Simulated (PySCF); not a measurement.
# C6H5N (triplet): fields and orbitals, part 2 of 3

For C6H5N (triplet), the scripts below see where an electron leaves and enters, treat its π system by CASSCF and NEVPT2 and analyse its density (charges, bond critical points, surface potential).

PySCF 2.14.0; Gaussian basis, gas phase.

**3. The π active space (def2-svp)**

input.py reads:

```python
import numpy as np
from pyscf import gto, scf, dft, mcscf, mrpt
from pyscf.mcscf import avas

def solve(mol, dm0=None, hcore=None):
    mf = scf.ROHF(mol) if mol.spin else scf.RHF(mol)
    mf = mf.density_fit(auxbasis='def2-universal-jkfit')
    mf.conv_tol, mf.max_cycle = 1e-8, 80
    if hcore is not None:
        mf.get_hcore = lambda *args: hcore
    mf.kernel(dm0)
    if not mf.converged:
        mf = mf.newton().run(mf.mo_coeff, mf.mo_occ, max_cycle=30)
    assert mf.converged, 'SCF not converged'
    return mf

mol = gto.M(atom='''
N     -2.36412     0.00005     0.00000
C     -1.09621     0.00001     0.00000
C     -0.32902     1.22602     0.00000
C      1.03626     1.20477     0.00000
C      1.73925    -0.00002     0.00000
C      1.03618    -1.20484     0.00000
C     -0.32911    -1.22599     0.00000
H     -0.88632     2.14924     0.00000
H      1.57995     2.13897     0.00000
H      2.81783     0.00000     0.00000
H      1.57980    -2.13908     0.00000
H     -0.88647    -2.14917     0.00000
''', basis='def2-svp', charge=0, spin=2, verbose=4)
mf = solve(mol)
ncas, nel, orbs = avas.avas(mf, ['C 2pz', 'N 2pz'], threshold=0.5, openshell_option=3)
print('active space', nel, ncas)
assert 2 <= ncas <= 10, 'active space too large or empty'
mc = mcscf.CASSCF(mf, ncas, nel)
mc.natorb, mc.max_cycle_macro = True, 60
mc.fix_spin_(ss=mol.spin / 2 * (mol.spin / 2 + 1))
mc.kernel(orbs)
occ = mc.mo_occ[mc.ncore:mc.ncore + ncas]
print('natural occupations', occ.round(4))
e2 = mrpt.NEVPT(mc).kernel()
out = dict(c=mc.mo_coeff[:, mc.ncore:mc.ncore + ncas], occ=occ, e=mc.e_tot, e2=e2, ehf=mf.e_tot, ok=mc.converged, nel=nel, w0=abs(mc.ci).max() ** 2, dm=mc.make_rdm1())
# the other spin state at the same geometry
other = mol.copy().set(spin=0).build()
mo = scf.ROHF(other).density_fit(auxbasis='def2-universal-jkfit').run()
na = (nel + other.spin) // 2
m2 = mcscf.CASSCF(mo, ncas, (na, nel - na))
m2.natorb = True
m2.fix_spin_(ss=other.spin / 2 * (other.spin / 2 + 1))
m2.kernel(mc.mo_coeff)
e2o = mrpt.NEVPT(m2).kernel()
print('other state above this one / eV: CASSCF', (m2.e_tot - mc.e_tot) * 27.211386, 'NEVPT2', (m2.e_tot + e2o - mc.e_tot - e2) * 27.211386)
np.savez('result.npz', eo=m2.e_tot, e2o=e2o, oko=m2.converged, occo=m2.mo_occ[mc.ncore:mc.ncore + ncas], co=m2.mo_coeff[:, mc.ncore:mc.ncore + ncas], **out)
```

The run is started by

```
> OMP_NUM_THREADS=1 python input.py
```

The program printed:

```text
[ENV] PYSCF_TMPDIR <dir>
[ENV] PYSCF_MAX_MEMORY 1375
[INPUT] verbose = 4
[INPUT] num. atoms = 12
[INPUT] num. electrons = 48
[INPUT] charge = 0
[INPUT] spin (= nelec alpha-beta = 2S) = 2
[INPUT] symmetry False subgroup None
[INPUT] Mole.unit = angstrom
[INPUT] Symbol           X                Y                Z      unit          X                Y                Z       unit  Magmom
[INPUT]  1 N     -2.364120000000   0.000050000000   0.000000000000 AA   -4.467539325607   0.000094486306   0.000000000000 Bohr   0.0
[INPUT]  2 C     -1.096210000000   0.000010000000   0.000000000000 AA   -2.071536675009   0.000018897261   0.000000000000 Bohr   0.0
[INPUT]  3 C     -0.329020000000   1.226020000000   0.000000000000 AA   -0.621757689504   2.316842023239   0.000000000000 Bohr   0.0
[INPUT]  4 C      1.036260000000   1.204770000000   0.000000000000 AA    1.958247593842   2.276685343092   0.000000000000 Bohr   0.0
[INPUT]  5 C      1.739250000000  -0.000020000000   0.000000000000 AA    3.286706162150  -0.000037794522   0.000000000000 Bohr   0.0
[INPUT]  6 C      1.036180000000  -1.204840000000   0.000000000000 AA    1.958096415752  -2.276817623921   0.000000000000 Bohr   0.0
[INPUT]  7 C     -0.329110000000  -1.225990000000   0.000000000000 AA   -0.621927764856  -2.316785331456   0.000000000000 Bohr   0.0
[INPUT]  8 H     -0.886320000000   2.149240000000   0.000000000000 AA   -1.674902058725   4.061474975960   0.000000000000 Bohr   0.0
[INPUT]  9 H      1.579950000000   2.138970000000   0.000000000000 AA    2.985672790507   4.042067488661   0.000000000000 Bohr   0.0
[INPUT] 10 H      2.817830000000   0.000000000000   0.000000000000 AA    5.324926965583   0.000000000000   0.000000000000 Bohr   0.0
[INPUT] 11 H      1.579800000000  -2.139080000000   0.000000000000 AA    2.985389331588  -4.042275358535   0.000000000000 Bohr   0.0
[INPUT] 12 H     -0.886470000000  -2.149170000000   0.000000000000 AA   -1.675185517643  -4.061342695131   0.000000000000 Bohr   0.0

nuclear repulsion = 252.731011050443
number of shells = 57
number of NR pGTOs = 203
number of NR cGTOs = 123
basis = def2-svp
ecp = {}

******** <class 'pyscf.df.df_jk.DFROHF'> ********
method = DFROHF
initial guess = minao
damping factor = 0
level_shift factor = 0
DIIS = <class 'pyscf.scf.diis.CDIIS'>
diis_start_cycle = 1
diis_space = 8
diis_damp = 0
SCF conv_tol = 1e-08
SCF conv_tol_grad = None
SCF max_cycles = 80
direct_scf = False
num. doubly occ = 23  num. singly occ = 2
Set gradient conv threshold to 0.0001
******** <class 'pyscf.df.df.DF'> ********
auxbasis = def2-universal-jkfit
init E= -286.05766156606
  HOMO = -0.142305536082088  LUMO = 0.0446010412545053  gap/eV = 5.08599
cycle= 1 E= -284.132815437222  delta_E= 1.92  |g|= 0.524  |ddm|= 2.93
  HOMO = -0.100621901775855  LUMO = 0.0701417018878132  gap/eV = 4.64671
cycle= 2 E= -284.226917046582  delta_E= -0.0941  |g|= 0.374  |ddm|= 0.793
  HOMO = -0.156348434174809  LUMO = 0.126713024730601  gap/eV = 7.70249
cycle= 3 E= -284.266549240135  delta_E= -0.0396  |g|= 0.121  |ddm|= 0.564
  HOMO = -0.133396222144571  LUMO = 0.127935120804108  gap/eV = 7.11119
cycle= 4 E= -284.27399132695  delta_E= -0.00744  |g|= 0.0364  |ddm|= 0.17
  HOMO = -0.141885668321168  LUMO = 0.125570748462438  gap/eV = 7.27786
cycle= 5 E= -284.275278558791  delta_E= -0.00129  |g|= 0.0169  |ddm|= 0.0731
  HOMO = -0.141123821411607  LUMO = 0.124903135158635  gap/eV = 7.23896
cycle= 6 E= -284.276163906971  delta_E= -0.000885  |g|= 0.0157  |ddm|= 0.0375
  HOMO = -0.1414985056765  LUMO = 0.124997778343015  gap/eV = 7.25173
cycle= 7 E= -284.277064916848  delta_E= -0.000901  |g|= 0.0151  |ddm|= 0.0411
  HOMO = -0.143318633952482  LUMO = 0.124893816591537  gap/eV = 7.29843
cycle= 8 E= -284.279018616951  delta_E= -0.00195  |g|= 0.0124  |ddm|= 0.104
  HOMO = -0.146023844161544  LUMO = 0.124776933422562  gap/eV = 7.36886
cycle= 9 E= -284.280009695698  delta_E= -0.000991  |g|= 0.00879  |ddm|= 0.149
  HOMO = -0.145902514436907  LUMO = 0.125443932566895  gap/eV = 7.38371
cycle= 10 E= -284.277831037123  delta_E= 0.00218  |g|= 0.0153  |ddm|= 0.211
  HOMO = -0.147106707270468  LUMO = 0.125125217059703  gap/eV = 7.40781
cycle= 11 E= -284.280027180966  delta_E= -0.0022  |g|= 0.00372  |ddm|= 0.15
  HOMO = -0.147825124691839  LUMO = 0.125145354743751  gap/eV = 7.42791
cycle= 12 E= -284.280127842347  delta_E= -0.000101  |g|= 0.000713  |ddm|= 0.0356
  HOMO = -0.147859310615322  LUMO = 0.125111530346968  gap/eV = 7.42791
cycle= 13 E= -284.280127827921  delta_E= 1.44e-08  |g|= 0.000409  |ddm|= 0.00507
  HOMO = -0.147937582338812  LUMO = 0.125114483064951  gap/eV = 7.43013
cycle= 14 E= -284.280128644576  delta_E= -8.17e-07  |g|= 0.000238  |ddm|= 0.0036
  HOMO = -0.147980612263405  LUMO = 0.125111110570863  gap/eV = 7.43120
cycle= 15 E= -284.280128724295  delta_E= -7.97e-08  |g|= 8e-05  |ddm|= 0.000478
  HOMO = -0.147993201344592  LUMO = 0.125111140947725  gap/eV = 7.43155
cycle= 16 E= -284.280128719024  delta_E= 5.27e-09  |g|= 7.22e-05  |ddm|= 0.00103
  HOMO = -0.147972658920871  LUMO = 0.125111430332229  gap/eV = 7.43100
Extra cycle  E= -284.280128735828  delta_E= -1.68e-08  |g|= 7.04e-05  |ddm|= 0.000227
converged SCF energy = -284.280128735828

******** AVAS flags ********
aolabels = ['C 2pz', 'N 2pz']
ncore = 0
minao = minao
threshold = 0.5
with_iao = False
openshell_option = 3
canonicalize = True

** AVAS **
  Total number of HF MOs  is equal to    123
  Number of occupied HF MOs is equal to  25
reference AO indices for minao ['C 2pz', 'N 2pz']:
 [ 4  9 14 19 24 29 34]
Option 3: threshold 0.5, num open shell 2
Active from occupied = 3 , eig [1.         1.         0.99505998 0.99684973 0.99703638]
Inactive from occupied = 20
Active from unoccupied = 3 , eig [0.99949781 0.99957061 0.99958226]
Inactive from unoccupied = 95
Dimensions of active 8
# of alpha electrons 5
# of beta electrons 3
active space 8 8

******** <class 'pyscf.mcscf.df.DFCASSCF'> ********
CAS (5e+3e, 8o), ncore = 20, nvir = 95
max_cycle_macro = 60
max_cycle_micro = 4
conv_tol = 1e-07
conv_tol_grad = None
orbital rotation max_stepsize = 0.02
orbital rotation threshold for CI restart = 0.01
augmented hessian ah_max_cycle = 30
augmented hessian ah_conv_tol = 1e-12
augmented hessian ah_linear dependence = 1e-14
augmented hessian ah_level shift = 1e-08
augmented hessian ah_start_tol = 2.5
augmented hessian ah_start_cycle = 3
augmented hessian ah_grad_trust_region = 3
kf_trust_region = 3
kf_interval = 4
ci_response_space = 4
ci_grad_trust_region = 3
with_dep4 0
natorb = True
canonicalization = True
sorting_mo_energy = False
ao2mo_level = 2
internal_rotation = False
******** <class 'pyscf.fci.addons.SpinPenaltyFCISolver'> ********
max. cycles = 50
conv_tol = 1e-08
davidson only = True
linear dependence = 1e-12
level shift = 0.001
max iter space = 12
nroots = 1
pspace_size = 400
spin = None
DFCASCI/DFCASSCF: density fitting for JK matrix and 2e integral transformation
CASCI E = -284.368896529808  S^2 = 2.0000000
Set conv_tol_grad to 0.000316228
macro iter   1 ( 14 JK    4 micro), CASSCF E = -284.373966305049  dE = -5.06977524e-03  S^2 = 2.0000000
               |grad[o]|=0.0701  |grad[c]|=0.00557  |ddm|=0.0681  |maxRot[o]|=0.0682
macro iter   2 (  6 JK    2 micro), CASSCF E = -284.373966785508  dE = -4.80458937e-07  S^2 = 2.0000000
               |grad[o]|=0.00069  |grad[c]|=6.96e-05  |ddm|=0.000647  |maxRot[o]|=0.000784
...
6 C 3dxz        -0.00578  -0.01420  -0.01414  -0.00745   0.00000
6 C 3dx2-y2      0.00000  -0.00000  -0.00000  -0.00000  -0.00956
7 H 1s          -0.00000  -0.00000   0.00000   0.00000   0.01034
7 H 2s           0.00000   0.00000  -0.00000   0.00001   0.01559
7 H 2px          0.00000  -0.00000   0.00000  -0.00000  -0.00380
7 H 2py          0.00000   0.00000  -0.00000  -0.00000  -0.00030
7 H 2pz         -0.00207  -0.00136   0.00703  -0.01067   0.00000
8 H 1s           0.00000  -0.00000  -0.00000  -0.00001  -0.02867
8 H 2s           0.00000  -0.00000   0.00000  -0.00000  -0.00382
8 H 2px         -0.00000  -0.00000   0.00000  -0.00000  -0.00063
8 H 2py         -0.00000   0.00000   0.00000   0.00000   0.00111
8 H 2pz         -0.00239  -0.00324   0.00731  -0.00117   0.00000
9 H 1s          -0.00000  -0.00000   0.00000  -0.00000  -0.00000
9 H 2s           0.00000  -0.00000   0.00000   0.00000   0.00000
9 H 2px         -0.00000   0.00000  -0.00000   0.00000   0.00000
9 H 2py          0.00000  -0.00000  -0.00000  -0.00000  -0.00039
9 H 2pz         -0.00216  -0.00323   0.00000   0.01743  -0.00001
10 H 1s         -0.00000   0.00000  -0.00000   0.00001   0.02866
10 H 2s         -0.00000   0.00000   0.00000   0.00000   0.00382
10 H 2px         0.00000   0.00000   0.00000   0.00000   0.00063
10 H 2py        -0.00000   0.00000  -0.00000   0.00000   0.00111
10 H 2pz        -0.00239  -0.00324  -0.00731  -0.00117   0.00000
11 H 1s          0.00000   0.00000   0.00000  -0.00000  -0.01034
11 H 2s         -0.00000  -0.00000  -0.00000  -0.00001  -0.01560
11 H 2px        -0.00000   0.00000   0.00000   0.00000   0.00380
11 H 2py         0.00000   0.00000   0.00000  -0.00000  -0.00030
11 H 2pz        -0.00207  -0.00136  -0.00703  -0.01066   0.00000
               #6        #7        #8
0 N 1s           0.00000   0.00000  -0.00000
0 N 2s           0.00000  -0.00000  -0.00000
0 N 3s          -0.00000  -0.00000   0.00000
0 N 2px         -0.00000   0.00000   0.00000
0 N 2py         -0.00000   0.00000   0.00000
0 N 2pz         -0.00018   0.51810   0.30836
0 N 3px         -0.00000   0.00000   0.00000
0 N 3py         -0.00000   0.00000   0.00000
0 N 3pz         -0.00001   0.04128   0.06046
0 N 3dxy        -0.00000   0.00000   0.00000
0 N 3dyz         0.00159   0.00000  -0.00000
0 N 3dz^2        0.00000   0.00000   0.00000
0 N 3dxz         0.00000  -0.00577   0.00864
0 N 3dx2-y2      0.00000   0.00000   0.00000
1 C 1s           0.00000   0.00000  -0.00000
1 C 2s          -0.00000  -0.00000   0.00000
1 C 3s          -0.00000  -0.00000   0.00000
1 C 2px         -0.00000  -0.00000   0.00000
1 C 2py         -0.00000   0.00000   0.00000
1 C 2pz         -0.00015   0.51779   0.50271
1 C 3px          0.00000   0.00000  -0.00000
1 C 3py         -0.00000   0.00000   0.00000
1 C 3pz         -0.00001   0.03308   0.05375
1 C 3dxy         0.00000  -0.00000  -0.00000
1 C 3dyz         0.02707   0.00001   0.00000
1 C 3dz^2        0.00000   0.00000   0.00000
1 C 3dxz        -0.00000   0.00259  -0.02678
1 C 3dx2-y2      0.00000  -0.00000  -0.00000
2 C 1s          -0.00000   0.00000   0.00000
2 C 2s           0.00000  -0.00000  -0.00000
2 C 3s           0.00000  -0.00000  -0.00000
2 C 2px         -0.00000  -0.00000  -0.00000
2 C 2py         -0.00000  -0.00000   0.00000
2 C 2pz          0.49777   0.03795  -0.37940
2 C 3px          0.00000  -0.00000  -0.00000
2 C 3py          0.00000   0.00000   0.00000
2 C 3pz          0.02673  -0.03035  -0.02858
2 C 3dxy        -0.00000   0.00000   0.00000
2 C 3dyz        -0.00337  -0.01162  -0.00761
2 C 3dz^2        0.00000   0.00000  -0.00000
2 C 3dxz        -0.01061  -0.02316  -0.00128
2 C 3dx2-y2     -0.00000   0.00000   0.00000
3 C 1s           0.00000  -0.00000  -0.00000
3 C 2s          -0.00000   0.00000   0.00000
3 C 3s          -0.00000   0.00000   0.00000
3 C 2px          0.00000   0.00000  -0.00000
3 C 2py         -0.00000   0.00000   0.00000
3 C 2pz         -0.49859  -0.35819   0.35025
3 C 3px         -0.00000  -0.00000   0.00000
3 C 3py         -0.00000   0.00000   0.00000
3 C 3pz         -0.03810  -0.03896   0.02151
3 C 3dxy         0.00000  -0.00000  -0.00000
3 C 3dyz         0.00662  -0.01125   0.00474
3 C 3dz^2        0.00000  -0.00000  -0.00000
3 C 3dxz        -0.01210   0.01827   0.00261
3 C 3dx2-y2     -0.00000  -0.00000   0.00000
4 C 1s          -0.00000  -0.00000  -0.00000
4 C 2s          -0.00000   0.00000   0.00000
4 C 3s          -0.00000  -0.00000   0.00000
4 C 2px          0.00000  -0.00000  -0.00000
4 C 2py         -0.00000   0.00000  -0.00000
4 C 2pz         -0.00007   0.43764  -0.32795
4 C 3px          0.00000   0.00000   0.00000
4 C 3py          0.00000  -0.00000   0.00000
4 C 3pz         -0.00001   0.04718  -0.02172
4 C 3dxy         0.00000  -0.00000   0.00000
4 C 3dyz        -0.02886  -0.00001  -0.00000
4 C 3dz^2       -0.00000  -0.00000   0.00000
4 C 3dxz        -0.00000   0.00777  -0.00837
4 C 3dx2-y2     -0.00000  -0.00000  -0.00000
5 C 1s           0.00000   0.00000   0.00000
5 C 2s          -0.00000  -0.00000  -0.00000
5 C 3s          -0.00000  -0.00000  -0.00000
5 C 2px          0.00000  -0.00000   0.00000
5 C 2py          0.00000   0.00000   0.00000
5 C 2pz          0.49878  -0.35791   0.35026
5 C 3px         -0.00000   0.00000  -0.00000
5 C 3py          0.00000   0.00000   0.00000
5 C 3pz          0.03812  -0.03894   0.02151
5 C 3dxy        -0.00000  -0.00000  -0.00000
5 C 3dyz         0.00661   0.01125  -0.00474
5 C 3dz^2        0.00000   0.00000   0.00000
5 C 3dxz         0.01209   0.01828   0.00261
5 C 3dx2-y2     -0.00000   0.00000  -0.00000
6 C 1s          -0.00000  -0.00000  -0.00000
6 C 2s           0.00000   0.00000   0.00000
6 C 3s           0.00000   0.00000   0.00000
6 C 2px         -0.00000   0.00000   0.00000
6 C 2py          0.00000  -0.00000   0.00000
6 C 2pz         -0.49782   0.03767  -0.37944
6 C 3px          0.00000   0.00000   0.00000
6 C 3py         -0.00000   0.00000   0.00000
6 C 3pz         -0.02671  -0.03037  -0.02858
6 C 3dxy         0.00000   0.00000   0.00000
6 C 3dyz        -0.00338   0.01162   0.00760
6 C 3dz^2        0.00000  -0.00000   0.00000
6 C 3dxz         0.01062  -0.02316  -0.00128
6 C 3dx2-y2     -0.00000  -0.00000  -0.00000
7 H 1s          -0.00000  -0.00000   0.00000
7 H 2s          -0.00000   0.00000   0.00000
7 H 2px          0.00000  -0.00000  -0.00000
7 H 2py          0.00000  -0.00000  -0.00000
7 H 2pz          0.01088  -0.00098  -0.01332
8 H 1s           0.00000  -0.00000  -0.00000
8 H 2s          -0.00000  -0.00000  -0.00000
8 H 2px          0.00000  -0.00000  -0.00000
8 H 2py         -0.00000   0.00000   0.00000
8 H 2pz         -0.01122  -0.00922   0.01142
9 H 1s          -0.00000  -0.00000  -0.00000
9 H 2s          -0.00000  -0.00000   0.00000
9 H 2px          0.00000   0.00000   0.00000
9 H 2py          0.00000  -0.00000   0.00000
9 H 2pz         -0.00000   0.01605  -0.01184
10 H 1s          0.00000   0.00000   0.00000
10 H 2s         -0.00000   0.00000   0.00000
10 H 2px         0.00000   0.00000   0.00000
10 H 2py         0.00000   0.00000   0.00000
10 H 2pz         0.01122  -0.00921   0.01142
11 H 1s         -0.00000   0.00000  -0.00000
11 H 2s         -0.00000  -0.00000  -0.00000
11 H 2px         0.00000   0.00000   0.00000
11 H 2py        -0.00000  -0.00000  -0.00000
11 H 2pz        -0.01088  -0.00098  -0.01332
<CAS-nat-orb|mo-hf>  21     19      -0.97955667
<CAS-nat-orb|mo-hf>  22     22       0.90765912
<CAS-nat-orb|mo-hf>  23     23      -0.99809748
<CAS-nat-orb|mo-hf>  24     25       0.92871613
<CAS-nat-orb|mo-hf>  25     24      -0.97694859
<CAS-nat-orb|mo-hf>  26     26      -0.96703535
<CAS-nat-orb|mo-hf>  27     29       0.94228058
<CAS-nat-orb|mo-hf>  28     33       0.92050521
Using density fitting integrals for NEVPT2
Sr    (-1)',   E = -0.01346080160049
Si    (+1)',   E = -0.00230793716946
Sijrs (0)  ,   E = -0.41603991107535
Sijr  (+1) ,   E = -0.03537294073605
Srsi  (-1) ,   E = -0.17591626241349
Srs   (-2) ,   E = -0.02545830460049
Sij   (+2) ,   E = -0.00430825993715
Sir   (0)' ,   E = -0.15087675160529
Nevpt2 Energy = -0.823741169137760
other state above this one / eV: CASSCF 0.7220629455429799 NEVPT2 0.7834665175305855
```

Wall time 69 s (1 thread of Arm Neoverse V2, shared host); peak memory 0.41 GiB.

**4. What the saved matrices give**

Natural occupations, CASSCF(8,8):

```csv
orbital,triplet,singlet
1,1.952,1.946
2,1.891,1.909
3,1.890,1.886
4,1.002,1.006
5,1.000,1.000
6,0.111,0.114
7,0.109,0.092
8,0.044,0.048
```

[end of part 2 of 3]
